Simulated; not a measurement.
# LiCrAgO2: the cost of one run

Method: DFT PBE+U+D3(BJ), scalar-relativistic, plane waves, PAW.

2 further runs of the same task are left out: 2 set aside as unsound or not needed. Runs told in other sessions of the task aren't counted.

### 1 Starting point

Symmetry: R-3m, No. 166, trigonal system. Conventional cell: a = 3.020 Å, b = 3.020 Å, c = 18.528 Å, α = 90.00°, β = 90.00°, γ = 120.00°. Cr (site symmetry -3m) has 6 O at 2.01 Å in its first shell of neighbours. Ag (site symmetry -3m) is surrounded by 2 O at 2.09 Å. O (site symmetry 3m) is surrounded by 3 Cr at 2.01 Å and 1 Ag at 2.09 Å.

Coordinates:

```xyz
4
Lattice="1.5101 0.8719 6.1759 -1.5101 0.8719 6.1759 0.0000 -1.7437 6.1759" Properties=species:S:1:pos:R:3 pbc="T T T"
Cr    0.0000    0.0000    9.2639
Ag    0.0000    0.0000    0.0000
O     0.0000    0.0000    2.0922
O     0.0000    0.0000   16.4356
```

It is the result of an earlier relaxation at this level (volume 12.20 Å³/atom; gap on the mesh: 1.66 eV, site moments up to 2.5 μB).

Reference energy of this cell: -12102.5582 eV (4 atoms, 12×12×12 mesh, zero smearing).

### 2 Case: 1 Li put on empty site 1 in one host cell

The empty site lies 1.83 Å from the nearest host atom; the cell of 1 host cell is widened for the start only if the site is tight.

The cell holds 1 Cr, 1 Ag, 2 O, 1 Li: a = 6.634 Å, b = 6.634 Å, c = 6.634 Å, α = 27.22°, β = 27.22°, γ = 27.22°.

### 3 A first look at the start

The input, input.yaml:

```yaml
crystal:
  lattice:
    - [1.561006849, 0.9012477245, 6.3840258935]
    - [-1.561006849, 0.9012477245, 6.3840258935]
    - [0.0, -1.802495449, 6.3840258935]
  atoms:
    - { symbol: Cr, position: [0.5, 0.5, 0.5], spin: 2.76 }
    - { symbol: Ag, position: [0.0, 0.0, 0.0] }
    - { symbol: O, position: [0.1129206349, 0.1129206349, 0.1129206349] }
    - { symbol: O, position: [0.8870793651, 0.8870793651, 0.8870793651] }
    - { symbol: Li, position: [0.25, 0.25, 0.25] }
basis:
  ecutwfc: 420
kpoints:
  mp_grid: { grid: [6, 6, 6] }
hamiltonian:
  xc: pbe
  dispersion: d3bj
  hubbard: { sites: [{ species: Cr, l: d, u_eff: 3.7 }] }
scf:
  occupations: { method: gaussian, width: 0.1 }
  lower_state_search: "off"
output:
  forces: true
  stress: true
  eigenvalues: true
  populations: true
magnetization:
  spin_polarized: true
```

Launch:

```sh
$ dft run input.yaml --threads 2 --pin off --max-ram 5120MiB --backend cpu --events-out ev --progress --plain --runs-dir out
```

Q: Estimate wall time and peak memory on 2 threads of Intel Xeon at 2.50GHz (Skylake/Cascade Lake), shared host.

About 24 s, with a peak of 0.47 GiB.
